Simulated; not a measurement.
# Sb3S: which structure is lowest, part 3 of 4

Aim: relax 2 candidate structures of Sb3S by the same steps and rank them by energy.

DFT PBE, scalar-relativistic, plane waves, PAW. Earlier steps stand in the parts before.

## 8. Relaxing cell and atoms (candidate B)

Contents of input.yaml:

```yaml
crystal:
  lattice:
    - [6.5338711749, 0.0, 0.0]
    - [-3.2669355875, 5.6584984225, 0.0]
    - [0.0, 0.0, 5.3004352563]
  atoms:
    - { symbol: Sb, position: [0.8356412936, 0.6712825872, 0.25] }
    - { symbol: Sb, position: [0.1643587064, 0.8356412936, 0.75] }
    - { symbol: Sb, position: [0.3287174128, 0.1643587064, 0.25] }
    - { symbol: Sb, position: [0.1643587064, 0.3287174128, 0.75] }
    - { symbol: Sb, position: [0.8356412936, 0.1643587064, 0.25] }
    - { symbol: Sb, position: [0.6712825872, 0.8356412936, 0.75] }
    - { symbol: S, position: [0.3333333333, 0.6666666667, 0.25] }
    - { symbol: S, position: [0.6666666667, 0.3333333333, 0.75] }
basis:
  ecutwfc: 420
kpoints:
  mp_grid: { grid: [6, 6, 8] }
hamiltonian:
  xc: pbe
scf:
  occupations: { method: gaussian, width: 0.1 }
output:
  forces: true
  stress: true
  eigenvalues: true
  write_density: true
  write_potential: true
  elf: true
  volumetric_format: npy
relax:
  adjacent_minimum: "off"
  f_tol: 0.01
  max_steps: 80
  cell: { stress_tol: 0.05 }
```

Command:

```bash
dft run input.yaml --threads 1 --pin off --max-ram 2560MiB --backend cpu --events-out ev --progress --plain --runs-dir out
```

What it wrote:

```text
Warning: RAYON_NUM_THREADS=1 ignored (pool sized by the plan → 1); use --threads N
Engine: dft, x86_64-unknown-linux-gnu
Pseudopotentials: kind: paw
Pseudopotential: Sb, paw, valence charge 15, recommended cutoff 420 eV (normal), Sb.paw
Pseudopotential: S, paw, valence charge 6, recommended cutoff 420 eV (normal), S.paw
Functional definition: PBE
  parameter kappa = 0.804
  parameter beta = 0.06672455060314922
  exchange = pbe_x(kappa = kappa, mu = beta*pi^2/3)
  correlation = pbe_c(beta = beta)
Crystal: 8 atoms, lattice volume = 195.967 Å³
Basis set: ecut = 420 eV, 3785 PW (Γ), exchange–correlation on 90×90×72 points (8 copies of the dense FFT grid, shifted against one another)
Bands: 62, of which v1, the nominal top of the filled ones, is band 51 counted from 1 (50 counted from 0)
Symmetry: 24 space group operations
Space group: P63/mmc (ITA 194), of the structure as read, at distance tolerance 5.8e-5 Å
k-points: 35 of 288
Non-local potential: Sb, projectors of the file, l = 0: 2, l = 1: 2, l = 2: 2, l = 3: 2
Non-local potential: S, projectors of the file, l = 0: 2, l = 1: 2, l = 2: 2
PAW form: soft (Blöchl's): semilocal exchange-correlation on the pseudo side does not see the compensation charge
PAW one-centre angular grid: Sb, 590 points (default); XC on 64 Gauss nodes
PAW one-centre angular grid: S, 110 points (default); XC on 64 Gauss nodes
Initial density: superposition of atomic densities (neutral atoms: chi_scale 0, normalization atom), corrected by the library's trained network
Initial wavefunctions: pseudopotential atomic-orbital guess
Functional: x = pbe(κ = 0.804, μ = 0.2195149727645171), c = pbe(β = 0.06672455060314922)
SCF iter   1: F=—  HF=-40708.406298 eV  |F-HF|=—  |Δ(HF+E_count)|=         —  Δρ=3.54e-3  dr2=4.37e-2  ethr=1.77e-3  ⟨swp⟩=8.6  Hψ=9022  notcnv=0  defer=3
preconditioner: auto → Kerker (q_TF=auto, 2.447 Å⁻¹)  [metal: Δε(μ)=0.016 eV  Ē_g=7.679 eV  σ=0.100 eV  W_gap=0.09  n_scr=46 (ndim 8)  ℏωp=17.2 eV  f_vac=0.000  D(μ)=4.79/eV (n_scr^D=26)]
SCF iter   2: F=—  HF=-40708.399229 eV  |F-HF|=—  |Δ(HF+E_count)|=   7.07e-3  Δρ=2.21e-3  dr2=1.78e-2  ethr=4.28e-5  ⟨swp⟩=2.8  Hψ=4276  notcnv=0  defer=3
SCF iter   3: F=—  HF=-40708.397933 eV  |F-HF|=—  |Δ(HF+E_count)|=   1.30e-3  Δρ=6.38e-4  dr2=5.60e-4  ethr=1.74e-5  ⟨swp⟩=2.4  Hψ=2732  notcnv=0  defer=3
SCF iter   4: F=—  HF=-40708.397611 eV  |F-HF|=—  |Δ(HF+E_count)|=   3.23e-4  Δρ=2.66e-4  dr2=8.52e-5  ethr=5.49e-7  ⟨swp⟩=2.0  Hψ=3688  notcnv=0  defer=3
SCF iter   5: F=—  HF=-40708.397574 eV  |F-HF|=—  |Δ(HF+E_count)|=   3.70e-5  Δρ=6.90e-5  dr2=8.87e-6  ethr=8.35e-8  ⟨swp⟩=2.0  Hψ=3812  notcnv=0  defer=3
SCF iter   6: F=—  HF=-40708.397570 eV  |F-HF|=—  |Δ(HF+E_count)|=   3.45e-6  Δρ=1.85e-5  dr2=5.22e-7  ethr=8.69e-9  ⟨swp⟩=2.0  Hψ=3811  notcnv=0  defer=3
SCF iter   7: F=-40708.397570 eV  HF=-40708.397570 eV  |F-HF|=4.77e-8  |Δ(HF+E_count)|=   1.04e-7  Δρ=5.89e-6  dr2=4.68e-8  ethr=9.80e-11  ⟨swp⟩=13.7  Hψ=16192  notcnv=0
SCF 1 converged in 7 iterations: F = -40708.397570 eV  dr2 = 4.68e-8
relax step   1: F+E_penalty+E_count = -40708.39756995 eV  Δ(F+E_penalty+E_count) = +0.000e0 eV  max|allowed force component| = 1.240e-1 eV/Å  Δτ_max = 0.0000 Å  P = +0.611 GPa  Ω = 195.967 Å³  (7 SCF iters, dr2 threshold 1.00e-7 eV, accepted)
Crystal: 8 atoms, lattice volume = 199.224 Å³
Basis set: ecut = 420 eV, 3845 PW (Γ), exchange–correlation on 90×90×72 points (8 copies of the dense FFT grid, shifted against one another)
Initial density: handed on by an earlier stage of this run
Initial wavefunctions: those handed on with the density
iter 1 solved again at ethr=4.19e-6 eV; its pass at ethr=3.10e-3 eV (dr2=4.28e-3 eV) is discarded
SCF iter   1: F=—  HF=-40708.422828 eV  |F-HF|=—  |Δ(HF+E_count)|=         —  Δρ=1.24e-3  dr2=4.24e-3  ethr=4.19e-6  ⟨swp⟩=1.2  Hψ=11771  notcnv=0
preconditioner: auto → Kerker (q_TF=auto, 2.440 Å⁻¹)  [metal: Δε(μ)=0.013 eV  Ē_g=7.598 eV  σ=0.100 eV  W_gap=0.07  n_scr=46 (ndim 8)  ℏωp=17.0 eV  f_vac=0.000  D(μ)=4.30/eV (n_scr^D=26)]
SCF iter   2: F=—  HF=-40708.422559 eV  |F-HF|=—  |Δ(HF+E_count)|=   2.69e-4  Δρ=7.73e-4  dr2=1.71e-3  ethr=4.15e-6  ⟨swp⟩=1.0  Hψ=2170  notcnv=0
SCF iter   3: F=—  HF=-40708.422398 eV  |F-HF|=—  |Δ(HF+E_count)|=   1.61e-4  Δρ=1.02e-4  dr2=3.44e-5  ethr=1.68e-6  ⟨swp⟩=2.0  Hψ=2380  notcnv=0
SCF iter   4: F=—  HF=-40708.422361 eV  |F-HF|=—  |Δ(HF+E_count)|=   3.71e-5  Δρ=2.22e-5  dr2=1.70e-6  ethr=3.37e-8  ⟨swp⟩=2.0  Hψ=2877  notcnv=0
iter 5 did not close the SCF: its close was put off for the readings that it lacked (scf_convergence_deferred on its scf_iter line)
SCF iter   5: F=-40708.422361 eV  HF=-40708.422361 eV  |F-HF|=2.18e-8  |Δ(HF+E_count)|=   3.09e-7  Δρ=6.94e-6  dr2=1.25e-7  ethr=1.67e-9  ⟨swp⟩=2.0  Hψ=3844  notcnv=0
SCF iter   6: F=-40708.422361 eV  HF=-40708.422361 eV  |F-HF|=2.62e-9  |Δ(HF+E_count)|=   1.79e-8  Δρ=1.83e-6  dr2=9.48e-9  ethr=1.23e-10  ⟨swp⟩=6.2  Hψ=12196  notcnv=0
SCF 2 converged in 6 iterations: F = -40708.422361 eV  dr2 = 9.48e-9
relax step   2: F+E_penalty+E_count = -40708.42236065 eV  Δ(F+E_penalty+E_count) = -2.479e-2 eV  max|allowed force component| = 1.064e-1 eV/Å  Δτ_max = 0.0257 Å  P = -0.077 GPa  Ω = 199.224 Å³  energy of the carried Pulay correction = -6.576e-4 eV  (6 SCF iters, dr2 threshold 8.00e-7 eV, accepted)
Crystal: 8 atoms, lattice volume = 199.664 Å³
iter 1 solved again at ethr=3.38e-5 eV; its pass at ethr=3.10e-3 eV (dr2=3.44e-2 eV) is discarded
SCF iter   1: F=—  HF=-40708.202315 eV  |F-HF|=—  |Δ(HF+E_count)|=         —  Δρ=4.67e-3  dr2=3.60e-2  ethr=3.38e-5  ⟨swp⟩=1.9  Hψ=11487  notcnv=0
preconditioner: auto → Kerker (q_TF=auto, 2.439 Å⁻¹)  [metal: Δε(μ)=0.040 eV  Ē_g=7.781 eV  σ=0.100 eV  W_gap=0.22  n_scr=46 (ndim 8)  ℏωp=17.0 eV  f_vac=0.000  D(μ)=6.05/eV (n_scr^D=46)]
SCF iter   2: F=—  HF=-40708.201880 eV  |F-HF|=—  |Δ(HF+E_count)|=   4.35e-4  Δρ=2.91e-3  dr2=1.68e-2  ethr=3.38e-5  ⟨swp⟩=1.0  Hψ=2170  notcnv=0
SCF iter   3: F=—  HF=-40708.201485 eV  |F-HF|=—  |Δ(HF+E_count)|=   3.95e-4  Δρ=3.76e-4  dr2=6.58e-4  ethr=1.64e-5  ⟨swp⟩=2.0  Hψ=2607  notcnv=0
SCF iter   4: F=—  HF=-40708.201417 eV  |F-HF|=—  |Δ(HF+E_count)|=   6.74e-5  Δρ=1.43e-4  dr2=5.88e-5  ethr=6.45e-7  ⟨swp⟩=2.0  Hψ=2793  notcnv=0
SCF iter   5: F=—  HF=-40708.201417 eV  |F-HF|=—  |Δ(HF+E_count)|=   8.30e-7  Δρ=3.83e-5  dr2=5.93e-6  ethr=5.76e-8  ⟨swp⟩=3.0  Hψ=4178  notcnv=0
SCF iter   6: F=-40708.201417 eV  HF=-40708.201417 eV  |F-HF|=4.46e-8  |Δ(HF+E_count)|=   1.23e-7  Δρ=8.39e-6  dr2=1.38e-7  ethr=6.93e-10  ⟨swp⟩=12.2  Hψ=16420  notcnv=0
SCF 3 converged in 6 iterations: F = -40708.201417 eV  dr2 = 1.38e-7
  Residual-converged pass: ⟨swp⟩=1.0  Hψ=2311  notcnv=0  max |occ|·‖R‖ = 7.1e-9 eV (tolerance 1.0e-8 eV)  dr2=1.38e-7  dr2_onsite=8.37e-9  max |Δocc| = 1.2e-10
relax step   3: F+E_penalty+E_count = -40708.20141668 eV  Δ(F+E_penalty+E_count) = +2.209e-1 eV  max|allowed force component| = 8.619e-1 eV/Å  Δτ_max = 0.1307 Å  P = +3.490 GPa  Ω = 199.664 Å³  energy of the carried Pulay correction = -7.457e-4 eV  (6 SCF iters, dr2 threshold 7.07e-7 eV, rejected (line search))
[... 13 lines left out ...]
relax step   4: F+E_penalty+E_count = -40708.43194353 eV  Δ(F+E_penalty+E_count) = -9.583e-3 eV  max|allowed force component| = 6.717e-2 eV/Å  Δτ_max = 0.0196 Å  P = -0.158 GPa  Ω = 200.652 Å³  energy of the carried Pulay correction = -9.426e-4 eV  (9 SCF iters, accepted)
[... 12 lines left out ...]
relax step   5: F+E_penalty+E_count = -40708.43503900 eV  Δ(F+E_penalty+E_count) = -3.095e-3 eV  max|allowed force component| = 2.767e-2 eV/Å  Δτ_max = 0.0252 Å  P = +0.068 GPa  Ω = 201.731 Å³  energy of the carried Pulay correction = -1.157e-3 eV  (6 SCF iters, dr2 threshold 2.82e-7 eV, accepted)
[... 11 lines left out ...]
relax step   6: F+E_penalty+E_count = -40708.43553636 eV  Δ(F+E_penalty+E_count) = -4.974e-4 eV  max|allowed force component| = 1.050e-3 eV/Å  Δτ_max = 0.0062 Å  P = +0.003 GPa  Ω = 201.472 Å³  energy of the carried Pulay correction = -1.105e-3 eV  (6 SCF iters, dr2 threshold 4.79e-8 eV, accepted)
Basis set: ecut = 420 eV, 3871 PW (Γ), exchange–correlation on 90×90×80 points (8 copies of the dense FFT grid, shifted against one another)
Initial wavefunctions: pseudopotential atomic-orbital guess (no wavefunctions were taken with the density)
iter 1 solved again at ethr=4.90e-7 eV; its pass at ethr=3.10e-3 eV (dr2=5.00e-4 eV) is discarded
SCF iter   1: F=—  HF=-40708.436632 eV  |F-HF|=—  |Δ(HF+E_count)|=         —  Δρ=2.56e-5  dr2=1.79e-7  ethr=4.90e-7  ⟨swp⟩=3.0  Hψ=14325  notcnv=0
eigensolver tolerance schedule: the retry pair's looser diagonalisation over-reported the residual by 2789.19 of it (diagonalisation noise at 0.79 of the residual, at the tolerance the schedule requests for it); recorded, not acted on — ethr = c·dr2/N_el stays at c = 1.0e-1
preconditioner: auto → Kerker (q_TF=auto, 2.436 Å⁻¹)  [metal: Δε(μ)=0.036 eV  Ē_g=7.573 eV  σ=0.100 eV  W_gap=0.20  n_scr=46 (ndim 8)  ℏωp=17.0 eV  f_vac=0.000  D(μ)=4.26/eV (n_scr^D=26)]
SCF iter   2: F=—  HF=-40708.436589 eV  |F-HF|=—  |Δ(HF+E_count)|=   4.37e-5  Δρ=1.26e-5  dr2=3.62e-8  ethr=1.76e-10  ⟨swp⟩=2.3  Hψ=4005  notcnv=0
SCF iter   3: F=—  HF=-40708.436589 eV  |F-HF|=—  |Δ(HF+E_count)|=   1.74e-7  Δρ=2.02e-6  dr2=1.27e-9  ethr=3.55e-11  ⟨swp⟩=2.1  Hψ=3899  notcnv=0
SCF iter   4: F=—  HF=-40708.436589 eV  |F-HF|=—  |Δ(HF+E_count)|=   4.63e-9  Δρ=2.69e-7  dr2=1.29e-10  ethr=1.25e-12  ⟨swp⟩=2.0  Hψ=3958  notcnv=0
iter 5 did not close the SCF: its close was put off for the readings that it lacked (scf_convergence_deferred on its scf_iter line)
SCF iter   5: F=-40708.436589 eV  HF=-40708.436589 eV  |F-HF|=0.00e0  |Δ(HF+E_count)|=  1.46e-11  Δρ=4.73e-8  dr2=9.10e-12  ethr=1.00e-12  ⟨swp⟩=1.0  Hψ=2170  notcnv=0
iter 6 did not close the SCF: its close was put off for the readings that it lacked (scf_convergence_deferred on its scf_iter line)
SCF iter   6: F=-40708.436589 eV  HF=-40708.436589 eV  |F-HF|=0.00e0  |Δ(HF+E_count)|=    0.00e0  Δρ=1.70e-8  dr2=1.24e-12  ethr=1.00e-12  ⟨swp⟩=1.0  Hψ=2170  notcnv=0
iter 7 did not close the SCF: its close was put off for the readings that it lacked (scf_convergence_deferred on its scf_iter line)
SCF iter   7: F=-40708.436589 eV  HF=-40708.436589 eV  |F-HF|=7.28e-12  |Δ(HF+E_count)|=  7.28e-12  Δρ=3.10e-9  dr2=2.91e-14  ethr=1.00e-12  ⟨swp⟩=1.0  Hψ=2170  notcnv=0
iter 8 did not close the SCF: its close was put off for the readings that it lacked (scf_convergence_deferred on its scf_iter line)
SCF iter   8: F=-40708.436589 eV  HF=-40708.436589 eV  |F-HF|=1.46e-11  |Δ(HF+E_count)|=  7.28e-12  Δρ=1.12e-9  dr2=3.63e-15  ethr=1.00e-12  ⟨swp⟩=1.0  Hψ=2170  notcnv=0
SCF iter   9: F=-40708.436589 eV  HF=-40708.436589 eV  |F-HF|=1.46e-11  |Δ(HF+E_count)|=  7.28e-12  Δρ=4.03e-10  dr2=4.23e-16  ethr=1.00e-12  ⟨swp⟩=3.0  Hψ=5676  notcnv=0
SCF 7 converged in 9 iterations: F = -40708.436589 eV  dr2 = 4.23e-16
relax step   7: F+E_penalty+E_count = -40708.43658886 eV  Δ(F+E_penalty+E_count) = -1.053e-3 eV  max|allowed force component| = 1.112e-3 eV/Å  Δτ_max = 0.0000 Å  P = -0.000 GPa  Ω = 201.472 Å³  stress off target by 1.76e-2 GPa  SCF on the basis re-selected at this cell (its energy is not comparable with the rows above)  (9 SCF iters)
basis re-selected at this cell: Δ(F+E_penalty+E_count) = -1.053e-3 eV, ΔP = -0.003 GPa vs the last step (what re-selecting the basis moved, of the pressure what is left beyond the Pulay correction that the steps carried, after the strain that the cell walked since its last selection, with what the two solves' SCF thresholds leave and, on support functions, any second-order correction that the steps lacked; it is no measure of the basis error at this ecutwfc). The dense FFT grid was sized anew with the basis: this SCF ran on 45×45×40 points, the steps before it on 45×45×36, so part of this shift can come from that change (see relax.cell in the input reference). This SCF's stress stands 1.76e-2 GPa from its target on what of the cell is left free (relax.cell.stress_tol is 5.00e-2 GPa) and its largest allowed force component is 1.11e-3 eV/Å (relax.f_tol is 1.00e-2 eV/Å): within both
SCF converged after 9 iterations
Free energy (F): -40708.436589 eV
Harris-Foulkes:  -40708.436589 eV  (|F-HF|=1.46e-11)
Internal energy: -40708.415271 eV  (E = F + TS)
E sigma→0 (E₀):  -40708.425930 eV
Entropy (-TS):   -0.021318 eV (-2.665 meV/atom)
Fermi energy:    10.381169 eV
--- Per-component energies (eV) ---
  E_band       = -921.366242
  E_kinetic    = 1446.856761
  E_local      = -9453.214279  (includes V_loc(G=0)·N_el)
  E_nonlocal   = 2225.336567
  E_hartree    = 4286.265052
  E_xc         = -1022.980807
  E_vxc        = -749.590783  (∫ρ·V_xc dr)
  E_paw        = -28645.178990  (= ΣΔE_a)
  E_vpaw       = -2963.284605  (= ΣTr[D̂ρ^β])
  E_aug_tail   = -0.000006  (compensation charges beyond the density's cutoff)
  E_ewald      = -9545.499569
  E_smearing   = -0.021318  (= −TS)
  E_closure    = -0.000000  (closes the sum)
  Σ components = -40708.436589   (vs F -40708.436589, Δ=0.00e0)
--- Forces (eV/Å), atoms counted from 1 ---
  atom   1  Sb    -0.00000000     0.00111168    -0.00000000
  atom   2  Sb    -0.00096274     0.00055584     0.00000000
  atom   3  Sb    -0.00096274    -0.00055584     0.00000000
  atom   4  Sb     0.00000000    -0.00111168     0.00000000
  atom   5  Sb     0.00096274    -0.00055584    -0.00000000
  atom   6  Sb     0.00096274     0.00055584    -0.00000000
  atom   7  S      0.00000000    -0.00000000     0.00000000
  atom   8  S     -0.00000000     0.00000000    -0.00000000
  max |Σ_I F_I| component: 3.70e-17 eV/Å
--- Stress (GPa, compression-positive) ---
        0.008720      -0.000000      -0.000000
       -0.000000       0.008720      -0.000000
       -0.000000      -0.000000      -0.017560
  P = ⅓ Tr σ = -0.0000 GPa (-0.000 kbar)
--- Band table (eV; the first three rows and the last of 35) ---
  k-point 0: bands = ["-18.9611", "-18.9611", "-18.9540", "-18.9537", "-18.9446", "-18.9446", "-18.9311", "-18.9311", "-18.9296", "-18.9272", "-18.9144", "-18.9120", "-18.9120", "-18.9115", "-18.8981", "-18.8981", "-18.8902", "-18.8902", "-18.8631", "-18.8550", "-18.8550", "-18.8517", "-18.8499", "-18.8499", "-18.8445", "-18.8445", "-18.8311", "-18.8233", "-18.8146", "-18.8146", "-3.0592", "-1.4874", "-0.2865", "1.0554", "1.0554", "1.4796", "2.9173", "2.9173", "4.6747", "5.6224", "6.1239", "6.1239", "6.9287", "7.4098", "7.4098", "7.9719", "8.2149", "8.2149", "9.0577", "10.3194", "10.3194", "11.0937", "11.0937", "11.4953", "11.7009", "11.7009", "14.8864", "14.8864", "15.0555", "15.1760", "15.1760", "15.2761"]
  k-point 1: bands = ["-18.9609", "-18.9609", "-18.9526", "-18.9500", "-18.9473", "-18.9473", "-18.9358", "-18.9306", "-18.9306", "-18.9225", "-18.9168", "-18.9142", "-18.9142", "-18.9085", "-18.8966", "-18.8966", "-18.8892", "-18.8892", "-18.8634", "-18.8561", "-18.8558", "-18.8558", "-18.8502", "-18.8502", "-18.8423", "-18.8423", "-18.8304", "-18.8235", "-18.8140", "-18.8140", "-2.9932", "-1.5081", "-0.2750", "1.1269", "1.1269", "1.1669", "2.9051", "2.9051", "5.1798", "5.4743", "5.7460", "5.7460", "6.5924", "7.1366", "7.1366", "8.2595", "8.7912", "8.7912", "9.4687", "10.2396", "10.2396", "11.5828", "11.5912", "11.5912", "11.6832", "11.6832", "14.5569", "14.8030", "14.8145", "14.8145", "15.1530", "15.1530"]
  k-point 2: bands = ["-18.9605", "-18.9605", "-18.9524", "-18.9524", "-18.9488", "-18.9403", "-18.9392", "-18.9296", "-18.9296", "-18.9237", "-18.9228", "-18.9189", "-18.9189", "-18.8988", "-18.8938", "-18.8938", "-18.8881", "-18.8881", "-18.8678", "-18.8651", "-18.8570", "-18.8570", "-18.8512", "-18.8512", "-18.8360", "-18.8360", "-18.8290", "-18.8241", "-18.8134", "-18.8134", "-2.8005", "-1.5957", "-0.2430", "0.5976", "1.3378", "1.3378", "2.8094", "2.8094", "5.2193", "5.2460", "5.2460", "5.9795", "6.3606", "6.5323", "6.5323", "8.9154", "9.8736", "9.8736", "10.2085", "10.2780", "10.2780", "11.6768", "11.6768", "11.8421", "12.5078", "12.5078", "13.1034", "14.2029", "14.6800", "14.6800", "15.0987", "15.0987"]
  k-point 34: bands = ["-18.9537", "-18.9537", "-18.9487", "-18.9487", "-18.9315", "-18.9315", "-18.9273", "-18.9273", "-18.9143", "-18.9143", "-18.9078", "-18.9078", "-18.9076", "-18.9076", "-18.8956", "-18.8956", "-18.8895", "-18.8895", "-18.8696", "-18.8696", "-18.8625", "-18.8625", "-18.8589", "-18.8589", "-18.8502", "-18.8502", "-18.8363", "-18.8363", "-18.8277", "-18.8277", "-1.7442", "-1.7442", "-0.3865", "-0.3865", "0.6415", "0.6415", "2.1678", "2.1678", "6.2901", "6.2901", "7.1836", "7.1836", "8.1278", "8.1278", "8.5467", "8.5467", "8.8856", "8.8856", "9.5058", "9.5058", "10.7984", "10.7984", "11.3655", "11.3655", "11.5831", "11.5831", "11.8696", "11.8696", "12.3954", "12.3954", "13.3872", "13.3872"]
--- Relaxed structure (6 steps of the walk, 5 accepted, 1 SCFs on fresh bases) ---
  F+E_penalty+E_count = -40708.43658886 eV   max|allowed force component| = 1.112e-3 eV/Å   (the final SCF, on the basis selected at the relaxed cell)
  cell:  # Å, volume = 201.4721 Å³
    - [6.571171971044389, 2.9032293741891568e-11, -1.183757064926459e-29]
    - [-3.2855859855473373, 5.690801859546187, -2.3203422544258456e-18]
    - [-5.858273788885797e-35, -2.173513708716226e-18, 5.387639569330918]
  atoms:
    - { symbol: Sb, position: [0.8413173488655812, 0.6826346977311626, 0.25] }
    - { symbol: Sb, position: [0.1586826511344187, 0.8413173488655813, 0.75] }
    - { symbol: Sb, position: [0.3173653022688374, 0.15868265113441868, 0.25] }
    - { symbol: Sb, position: [0.15868265113441868, 0.3173653022688374, 0.75] }
    - { symbol: Sb, position: [0.8413173488655812, 0.15868265113441868, 0.25] }
    - { symbol: Sb, position: [0.6826346977311626, 0.8413173488655814, 0.75] }
    - { symbol: S, position: [0.3333333333333332, 0.6666666666666667, 0.25] }
    - { symbol: S, position: [0.6666666666666667, 0.33333333333333337, 0.75] }
```

Wall time 3.3 min (1 thread of Intel Xeon Platinum 8488C (Sapphire Rapids), shared host); peak memory 0.68 GiB.

The steps of the relaxation:

```
step  energy from step 1 (eV/cell)  largest force component (eV/Å)  pressure (GPa)  volume (Å³)
   1                        0.0000                          0.1240            0.61       195.97
   2                       -0.0248                          0.1064           -0.08       199.22
   3                        0.1962                          0.8619            3.49       199.66
   4                       -0.0344                          0.0672           -0.16       200.65
   5                       -0.0375                          0.0277            0.07       201.73
   6                       -0.0380                          0.0010            0.00       201.47
   7                       -0.0390                          0.0011            0.00       201.47
```

Step 1 is the start. Step 7 repeats the geometry before it on a plane-wave basis chosen anew for that cell, so its energy need not be comparable with the rows above. Step 3 was tried and not accepted.

|  | before | after | change |
| --- | --- | --- | --- |
| a (Å) | 6.534 | 6.571 | +0.6 % |
| b (Å) | 6.534 | 6.571 | +0.6 % |
| c (Å) | 5.300 | 5.388 | +1.6 % |
| volume (Å³/atom) | 24.50 | 25.18 | +2.8 % |
| shortest distance (Å) | 3.222 | 3.128 | -2.9 % |
| space group (0.01 Å) | P6_3/mmc | P6_3/mmc | same |

The run keeps the 24 symmetry operations of the start, so it could not have lowered the symmetry.

Density in a lattice plane of the grid's cell (edges 6.57 and 6.57 Å, at 0.250 of the third edge), which holds Sb and S.

Ten even steps from '0' (0.09 e/Å³) to '9' (20.26 e/Å³):
```
000000000000000000000000
000000000000000000000000
000000000000000000000000
000000000000000000000110
000000000000000000013421
000000000000000000149830
000000000000000000267410
000000000000000000122100
000000000000000000000000
000000000000000000000000
000000000000000000000000
000000000000000000000000
000000000000000000000000
000000000000000000000000
000000002210000000001210
000000147510000000026731
000000499410000000169720
000001353100000000244200
000000110000000000111000
000000000000000000000000
```
Columns run along the first of these edges and rows up along the second, over one cell in 24 and 20 even steps from the bottom left corner. Atoms in the plane (fractional): Sb at (0.84, 0.68), Sb at (0.32, 0.16), Sb at (0.84, 0.16), S at (0.33, 0.67).

ELF in the same plane.

Values, 12 rows by 12 columns:
```
0.44 0.46 0.40 0.29 0.21 0.35 0.34 0.20 0.29 0.40 0.46 0.43
0.36 0.40 0.18 0.29 0.72 0.83 0.72 0.27 0.17 0.39 0.36 0.32
0.35 0.29 0.29 0.80 0.70 0.73 0.80 0.27 0.29 0.34 0.07 0.06
0.37 0.21 0.72 0.70 0.01 0.70 0.72 0.21 0.37 0.12 0.00 0.12
0.30 0.35 0.83 0.73 0.70 0.82 0.36 0.30 0.41 0.20 0.20 0.41
0.16 0.34 0.72 0.80 0.72 0.36 0.16 0.36 0.49 0.46 0.48 0.36
0.30 0.20 0.27 0.27 0.21 0.30 0.36 0.27 0.33 0.33 0.29 0.36
0.37 0.29 0.17 0.29 0.37 0.41 0.49 0.33 0.12 0.33 0.49 0.41
0.35 0.40 0.39 0.34 0.12 0.20 0.46 0.33 0.33 0.46 0.19 0.12
0.36 0.46 0.36 0.07 0.00 0.20 0.48 0.29 0.49 0.19 0.00 0.06
0.44 0.43 0.32 0.06 0.12 0.41 0.36 0.36 0.41 0.12 0.06 0.32
0.35 0.44 0.36 0.35 0.37 0.30 0.16 0.30 0.37 0.35 0.36 0.44
```
Columns run along the first of these edges and rows up along the second, over one cell in 12 and 12 even steps from the bottom left corner. Atoms in the plane (fractional): Sb at (0.84, 0.68), Sb at (0.32, 0.16), Sb at (0.84, 0.16), S at (0.33, 0.67).

Both are smooth fields of the valence electrons: close to the nuclei they are not physical.

Maxima of ELF outside the ion cores: 0.88 in the shell around S, 0.8 Å from S; 0.52 beside Sb, off the lines to its neighbours, 1.3 Å from Sb; 0.46 on the Sb–Sb line, 1.5 Å from Sb.

[end of part 3 of 4]
